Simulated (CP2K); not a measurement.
**C2H5BBrP (SMILES C=CB(P)Br) at PM6**

Aim: the vertical ionisation energy of C2H5BBrP at PM6, from 2 runs. 

The calculation is run with CP2K 2026.2.

5 further runs of the same task are left out: 2 that didn't finish, 3 set aside as unsound or not needed.

## Step 1: Starting point

C2H5BBrP: 10 atoms, total charge 0, spin state singlet. SMILES: `C=CB(P)Br`. Geometry: relaxed at GFN2-xTB. This is one conformer, not always the lowest.

Bond lengths: C1–C2 1.334 Å, C2–B3 1.546 Å, B3–P4 1.940 Å, B3–Br5 1.875 Å, C1–H6 1.079 Å, C1–H7 1.080 Å, C2–H8 1.086 Å, P4–H9 1.389 Å, P4–H10 1.390 Å. Some angles: C1–C2–B3 124.9°, C2–B3–P4 121.4°, C2–B3–Br5 120.3°, P4–B3–Br5 118.3°, C1–C2–H8 117.3°, B3–C2–H8 117.8°, C2–C1–H6 122.4°, C2–C1–H7 121.6°, B3–P4–H9 93.9°, B3–P4–H10 94.1°.

## Step 2: Energy and gradient at PM6

Contents of molecule.pdb:

```
HETATM    1 C    MOL A   1      -0.829   0.374   1.649  1.00  0.00           C
HETATM    2 C    MOL A   1      -0.166  -0.186   0.636  1.00  0.00           C
HETATM    3 B    MOL A   1       0.081   0.482  -0.736  1.00  0.00           B
HETATM    4 P    MOL A   1       1.069  -0.424  -2.139  1.00  0.00           P
HETATM    5 Br   MOL A   1      -0.577   2.203  -1.081  1.00  0.00          BR
HETATM    6 H    MOL A   1      -0.979  -0.130   2.591  1.00  0.00           H
HETATM    7 H    MOL A   1      -1.248   1.366   1.572  1.00  0.00           H
HETATM    8 H    MOL A   1       0.227  -1.187   0.791  1.00  0.00           H
HETATM    9 H    MOL A   1       0.361  -1.611  -2.001  1.00  0.00           H
HETATM   10 H    MOL A   1       2.059  -0.888  -1.281  1.00  0.00           H
END
```

Contents of calc.inp:

```
&GLOBAL
 PROJECT calc
 RUN_TYPE ENERGY_FORCE
 PRINT_LEVEL MEDIUM
&END GLOBAL

&FORCE_EVAL
 METHOD QS
 &DFT
  ! Quickstep
  &QS
   METHOD PM6
   EPS_DEFAULT 1.0E-10
   &SE
    &COULOMB
     CUTOFF [angstrom] 50
     RC_RANGE [angstrom] 0
    &END COULOMB
    &EXCHANGE
     CUTOFF [angstrom] 50
     RC_RANGE [angstrom] 0
    &END EXCHANGE
   &END SE
  &END QS
  ! no periodic images
  &POISSON
   PERIODIC NONE
   POISSON_SOLVER ANALYTIC
  &END POISSON
  ! self-consistent field
  &SCF
   SCF_GUESS ATOMIC
   EPS_SCF 1.0E-06
   MAX_SCF 80
   ADDED_MOS 4
   &DIAGONALIZATION
    ALGORITHM STANDARD
   &END DIAGONALIZATION
   &MIXING
    METHOD DIRECT_P_MIXING
    ALPHA 0.4
   &END MIXING
  &END SCF
  &PRINT
   &MOMENTS
    PERIODIC F
    REFERENCE COM
    MAX_MOMENT 1
   &END MOMENTS
   &MO ON
    ENERGIES T
    OCCUPATION_NUMBERS T
    NDIGITS 6
    &EACH
     QS_SCF 0
    &END EACH
    ADD_LAST NUMERIC
   &END MO
   &HIRSHFELD OFF
   &END HIRSHFELD
  &END PRINT
 &END DFT
 ! structure
 &SUBSYS
  ! box in angstrom
  &CELL
   ABC 13.3 13.8 14.7
   PERIODIC NONE
  &END CELL
  &TOPOLOGY
   COORD_FILE_NAME molecule.pdb
   COORD_FILE_FORMAT PDB
   CONN_FILE_FORMAT OFF
   &CENTER_COORDINATES
   &END CENTER_COORDINATES
  &END TOPOLOGY
 &END SUBSYS
 &PRINT
  &FORCES ON
  &END FORCES
 &END PRINT
&END FORCE_EVAL
```

Launch:

```sh
OMP_NUM_THREADS=1 cp2k.psmp -i calc.inp -o calc.out
```

Log:

```text
CP2K| version string:                                       CP2K version 2026.2
 CP2K| Input file name                                                  calc.inp

 GLOBAL| Basis set file name                                           BASIS_SET
 GLOBAL| Potential file name                                           POTENTIAL
 GLOBAL| Coordinate file name                                       molecule.pdb
 GLOBAL| Method name                                                        CP2K
 GLOBAL| Project name                                                       calc
 GLOBAL| Run type                                                   ENERGY_FORCE
 GLOBAL| FFT library                                                       FFTW3
 GLOBAL| Diagonalization library                                       ScaLAPACK
 GLOBAL| Global print level                                               MEDIUM
 GLOBAL| Total number of message passing processes                             1
 GLOBAL| Number of threads for this process                                    1
 GLOBAL| CPU model name                                                  UNKNOWN

 CELL| Volume [angstrom^3]:                                          2698.038000
 CELL| Vector a [angstrom]:      13.300     0.000     0.000   |a| =    13.300000
 CELL| Vector b [angstrom]:       0.000    13.800     0.000   |b| =    13.800000
 CELL| Vector c [angstrom]:       0.000     0.000    14.700   |c| =    14.700000
 CELL| Angle (b,c), alpha [degree]:                                    90.000000
 CELL| Angle (a,c), beta  [degree]:                                    90.000000
 CELL| Angle (a,b), gamma [degree]:                                    90.000000
 CELL| Numerically orthorhombic:                                             YES
 CELL| Periodicity                                                          NONE

                                   2008 - 2015

 SEMIEMPIRICAL|                             Coulomb Integral cutoff/taper values
 SEMIEMPIRICAL| Cutoff [a.u.]                                             94.486
 SEMIEMPIRICAL| Taper  [a.u.]                                             94.486
 SEMIEMPIRICAL| Range  [a.u.]                                              0.000

 SEMIEMPIRICAL|                            Exchange Integral cutoff/taper values
 SEMIEMPIRICAL| Cutoff [a.u.]                                             94.486
 SEMIEMPIRICAL| Taper  [a.u.]                                             94.486
 SEMIEMPIRICAL| Range  [a.u.]                                              0.000

 ATOMIC KIND INFORMATION

  1. Atomic kind: C                                     Number of atoms:       2

     Orbital Basis Set                                             Carbon_STO-6G

       Number of orbital shell sets:                                           2
       Number of orbital shells:                                               2
       Number of primitive Cartesian functions:                               12
       Number of Cartesian basis functions:                                    4
       Number of spherical basis functions:                                    4
       Norm type:                                                              2

     AE Potential information for                                         Carbon
       Gaussian exponent of the core charge distribution:               3.373250
       Electronic configuration (s p d ...):                       2   2   0   0

  2. Atomic kind: B                                     Number of atoms:       1

     Orbital Basis Set                                              Boron_STO-6G

       Number of orbital shell sets:                                           2
       Number of orbital shells:                                               2
       Number of primitive Cartesian functions:                               12
       Number of Cartesian basis functions:                                    4
       Number of spherical basis functions:                                    4
       Norm type:                                                              2

     AE Potential information for                                          Boron
       Gaussian exponent of the core charge distribution:               2.974420
       Electronic configuration (s p d ...):                       2   1   0   0

  3. Atomic kind: P                                     Number of atoms:       1

     Orbital Basis Set                                         Phosphorus_STO-6G

       Number of orbital shell sets:                                           3
       Number of orbital shells:                                               3
       Number of primitive Cartesian functions:                               18
       Number of Cartesian basis functions:                                   10
       Number of spherical basis functions:                                    9
       Norm type:                                                              2

     AE Potential information for                                     Phosphorus
       Gaussian exponent of the core charge distribution:               1.779993
       Electronic configuration (s p d ...):                       2   3   0   0

  4. Atomic kind: BR                                    Number of atoms:       1

     Orbital Basis Set                                            Bromine_STO-6G

       Number of orbital shell sets:                                           3
       Number of orbital shells:                                               3
       Number of primitive Cartesian functions:                               18
       Number of Cartesian basis functions:                                   10
       Number of spherical basis functions:                                    9
       Norm type:                                                              2

     AE Potential information for                                        Bromine
       Gaussian exponent of the core charge distribution:               1.538935
       Electronic configuration (s p d ...):                       2   5   0   0

  5. Atomic kind: H                                     Number of atoms:       5

     Orbital Basis Set                                           Hydrogen_STO-6G

       Number of orbital shell sets:                                           1
       Number of orbital shells:                                               1
       Number of primitive Cartesian functions:                                6
       Number of Cartesian basis functions:                                    1
       Number of spherical basis functions:                                    1
       Norm type:                                                              2

     AE Potential information for                                       Hydrogen
       Gaussian exponent of the core charge distribution:              12.500000
       Electronic configuration (s p d ...):                       1   0   0   0

 MOLECULE KIND INFORMATION

 All atoms are their own molecule, skipping detailed information

 TOTAL NUMBERS AND MAXIMUM NUMBERS

  Total number of            - Atomic kinds:                                   5
                             - Atoms:                                         10
                             - Shell sets:                                    17
                             - Shells:                                        17
                             - Primitive Cartesian functions:                102
                             - Cartesian basis functions:                     37
                             - Spherical basis functions:                     35

  Maximum angular momentum of the orbital basis functions:                     2

 MODULE QUICKSTEP: ATOMIC COORDINATES IN ANGSTROM

   Atom Kind Element         X             Y             Z       Z(eff)     Mass
      1    1 C     6      5.415500      6.978000      8.773000   4.0000  12.0107
      2    1 C     6      6.078500      6.418000      7.760000   4.0000  12.0107
      3    2 B     5      6.325500      7.086000      6.388000   3.0000  10.8110
      4    3 P    15      7.313500      6.180000      4.985000   5.0000  30.9738
      5    4 BR   35      5.667500      8.807000      6.043000   7.0000  79.9040
      6    5 H     1      5.265500      6.474000      9.715000   1.0000   1.0079
      7    5 H     1      4.996500      7.970000      8.696000   1.0000   1.0079
      8    5 H     1      6.471500      5.417000      7.915000   1.0000   1.0079
      9    5 H     1      6.605500      4.993000      5.123000   1.0000   1.0079
     10    5 H     1      8.303500      5.716000      5.843000   1.0000   1.0079

 SCF PARAMETERS         Density guess:                                    ATOMIC
                        --------------------------------------------------------
                        max_scf:                                              80
                        max_scf_history:                                       0
                        max_diis:                                              4
                        --------------------------------------------------------
                        eps_scf:                                        1.00E-06
                        eps_scf_history:                                0.00E+00
                        eps_diis:                                       1.00E-01
                        eps_eigval:                                     1.00E-05
                        --------------------------------------------------------
                        level_shift [a.u.]:                             0.000000
                        added MOs                                         4    0
                        --------------------------------------------------------
                        Mixing method:                           DIRECT_P_MIXING
                        --------------------------------------------------------
                        No outer SCF

 PW_GRID| Information for grid number                                          1
 PW_GRID| Cutoff [a.u.]                                                      1.0
 PW_GRID| spherical cutoff:                                                   NO
 PW_GRID|   Bounds   1             -6       5                Points:          12
 PW_GRID|   Bounds   2             -6       5                Points:          12
 PW_GRID|   Bounds   3             -7       7                Points:          15
 PW_GRID| Volume element (a.u.^3)   8.429         Volume (a.u.^3)     18207.2631
 PW_GRID| Grid span                                                    FULLSPACE

 POISSON| Solver                                                        ANALYTIC
 POISSON| Periodicity                                                       NONE

 Extrapolation method: initial_guess

 Number of electrons:                                                         28
 Number of occupied orbitals:                                                 14
 Number of molecular orbitals:                                                18

 Number of orbital functions:                                                 35
 Number of independent orbital functions:                                     35

 SCF WAVEFUNCTION OPTIMIZATION

  Step     Update method      Time    Convergence         Total energy    Change
  ------------------------------------------------------------------------------
     1 P_Mix/Diag. 0.40E+00    0.0     0.75974111       -20.8633578575 -2.09E+01
     2 P_Mix/Diag. 0.40E+00    0.0     0.46493448       -22.9174740277 -2.05E+00
     3 P_Mix/Diag. 0.40E+00    0.0     0.28154650       -24.4276222024 -1.51E+00
     4 P_Mix/Diag. 0.40E+00    0.0     0.16972058       -25.4374368038 -1.01E+00
     5 P_Mix/Diag. 0.40E+00    0.0     0.10200335       -26.0821604726 -6.45E-01
     6 P_Mix/Diag. 0.40E+00    0.0     0.06448667       -26.4836691691 -4.02E-01
     7 DIIS/Diag.  0.38E-02    0.0     0.07383055       -26.7302097872 -2.47E-01
     8 DIIS/Diag.  0.68E-03    0.0     0.00216045       -27.1096844711 -3.79E-01
     9 DIIS/Diag.  0.83E-03    0.0     0.00270766       -27.1096829911  1.48E-06
    10 DIIS/Diag.  0.13E-02    0.0     0.00261623       -27.1096784275  4.56E-06
    11 DIIS/Diag.  0.27E-03    0.0     0.00095746       -27.1096929991 -1.46E-05
    12 DIIS/Diag.  0.15E-03    0.0     0.00048138       -27.1096941293 -1.13E-06
    13 DIIS/Diag.  0.36E-04    0.0     0.00014215       -27.1096943787 -2.49E-07
    14 DIIS/Diag.  0.12E-04    0.0     0.00008292       -27.1096943971 -1.84E-08
    15 DIIS/Diag.  0.12E-05    0.0     0.00000693       -27.1096944006 -3.45E-09
    16 DIIS/Diag.  0.43E-06    0.0     0.00000155       -27.1096944006 -4.21E-11
    17 DIIS/Diag.  0.20E-06    0.0     0.00000079       -27.1096944006 -4.26E-12

  *** SCF run converged in    17 steps ***

  Core-core repulsion energy [eV]:                           1661.05653725630464
  Core Hamiltonian energy [eV]:                             -1153.06085388616157
  Two-electron integral energy [eV]:                        -2491.37596787747498
  Electronic energy [eV]:                                   -2398.74883782489906

  Total energy [eV]:                                         -737.69230056859431

  Atomic reference energy [eV]:                               739.24232790531903
  Heat of formation [kcal/mol]:                                35.74448237131911

 MO| EIGENVALUES AND OCCUPATION NUMBERS
 MO|
 MO|  Index      Eigenvalue [a.u.]        Eigenvalue [eV]             Occupation
 MO|      1              -1.014529             -27.606751               2.000000
 MO|      2              -0.995285             -27.083071               2.000000
 MO|      3              -0.831768             -22.633560               2.000000
 MO|      4              -0.753462             -20.502732               2.000000
 MO|      5              -0.647511             -17.619660               2.000000
 MO|      6              -0.579816             -15.777583               2.000000
 MO|      7              -0.535668             -14.576272               2.000000
 MO|      8              -0.530003             -14.422122               2.000000
 MO|      9              -0.462847             -12.594698               2.000000
 MO|     10              -0.434339             -11.818968               2.000000
 MO|     11              -0.425686             -11.583507               2.000000
 MO|     12              -0.396616             -10.792476               2.000000
 MO|     13              -0.383042             -10.423105               2.000000
 MO|     14              -0.357021              -9.715047               2.000000
 MO|     15              -0.046431              -1.263453               0.000000
 MO|     16              -0.017060              -0.464237               0.000000
 MO|     17               0.039785               1.082598               0.000000
 MO|     18               0.076584               2.083955               0.000000
 MO| Sum:                                                              28.000000
 MO| E(Fermi):           -0.357021 a.u.         -9.715047 eV
 MO| Band gap:            0.310590 a.u.          8.451593 eV

 POPULATION ANALYSIS

  # Atom   Element   Kind        Atomic population                    Net charge
       1      C         1                 4.197538                     -0.197538
       2      C         1                 4.275677                     -0.275677
       3      B         2                 2.892123                      0.107877
       4      P         3                 4.982576                      0.017424
       5      BR        4                 7.148292                     -0.148292
       6      H         5                 0.856722                      0.143278
       7      H         5                 0.843429                      0.156571
       8      H         5                 0.856239                      0.143761
       9      H         5                 0.972932                      0.027068
      10      H         5                 0.974473                      0.025527
 # Total charge                          28.000000                      0.000000

 SE_DIPOLE| Dipole type                                             non-periodic
 SE_DIPOLE| Moment [a.u.]           0.11328576       0.76447099      -1.08325701
 SE_DIPOLE| Moment [Debye]          0.28794365       1.94309125      -2.75336443
 SE_DIPOLE| Derivative [a.u.]       0.00000000       0.00000000       0.00000000

 ENERGY| Total FORCE_EVAL ( QS ) energy [hartree]            -27.109694400598300

 FORCES| Atomic forces [hartree/bohr]
 FORCES|   Atom     x               y               z               |f|
 FORCES|      1  3.11866340E-03  2.06597897E-03 -9.72774594E-03   1.04222537E-02
 FORCES|      2 -1.68433203E-03 -3.32474868E-03  7.85034347E-03   8.69015654E-03
 FORCES|      3 -2.33032181E-02  1.67514236E-02  3.90499668E-02   4.84618414E-02
 FORCES|      4  2.33360838E-02  4.36575714E-03 -5.68711373E-02   6.16275823E-02
 FORCES|      5 -1.11741836E-02  2.28045886E-02  1.23114257E-03   2.54249357E-02
 FORCES|      6 -1.86089637E-03  1.24037726E-03  3.18305548E-03   3.89015593E-03
 FORCES|      7 -3.30216778E-03  3.13983135E-03  4.52916123E-03   6.42465209E-03
 FORCES|      8  3.39332594E-03 -3.24362096E-03 -4.74526407E-03   6.67482352E-03
 FORCES|      9 -2.81529069E-02 -3.64843448E-02 -6.55931544E-03   4.65480204E-02
 FORCES|     10  3.96296316E-02 -7.31524256E-03  2.20597933E-02   4.59418649E-02
 FORCES| Sum     2.08166817E-17 -9.71445147E-17 -6.24500451E-17
 FORCES| Total atomic force                                       1.17347344E-16

 MEMORY| Estimated peak process memory [MiB]                                 139

 -------------------------------------------------------------------------------
 ----                             MULTIGRID INFO                            ----
 -------------------------------------------------------------------------------
 total grid count     :          4422              cutoff [a.u.]            1.00

 -------------------------------------------------------------------------------
 -                                                                             -
 -                                T I M I N G                                  -
 -                                                                             -
 -------------------------------------------------------------------------------
 SUBROUTINE                       CALLS  ASD         SELF TIME        TOTAL TIME
                                MAXIMUM       AVERAGE  MAXIMUM  AVERAGE  MAXIMUM
 CP2K                                 1  1.0    0.004    0.004    0.062    0.062
 qs_forces                            1  2.0    0.000    0.000    0.049    0.049
 qs_energies                          1  3.0    0.000    0.000    0.045    0.045
 scf_env_do_scf                       1  4.0    0.000    0.000    0.042    0.042
 scf_env_do_scf_inner_loop           17  5.0    0.001    0.001    0.042    0.042
 qs_scf_new_mos                      17  6.0    0.000    0.000    0.027    0.027
 calculate_dm_sparse                 17  7.0    0.000    0.000    0.015    0.015
 cp_dbcsr_plus_fm_fm_t               17  8.0    0.000    0.000    0.015    0.015
 rebuild_ks_matrix                   18  6.8    0.000    0.000    0.013    0.013
 build_se_fock_matrix                18  7.8    0.000    0.000    0.013    0.013
 qs_ks_update_qs_env                 17  6.0    0.000    0.000    0.012    0.012
 dbcsr_multiply_generic              17  9.0    0.001    0.001    0.011    0.011
 build_fock_matrix_coulomb           18  8.8    0.004    0.004    0.008    0.008
 qs_init_subsys                       1  2.0    0.001    0.001    0.006    0.006
 make_m2s                            34 10.0    0.000    0.000    0.005    0.005
 -------------------------------------------------------------------------------

 -------------------------------------------------------------------------------
```

Run time: 0.45 s. Hardware: 1 thread of Arm Neoverse N1, shared host; peak memory 0.14 GiB.

(Part 1 of 2 ends here.)
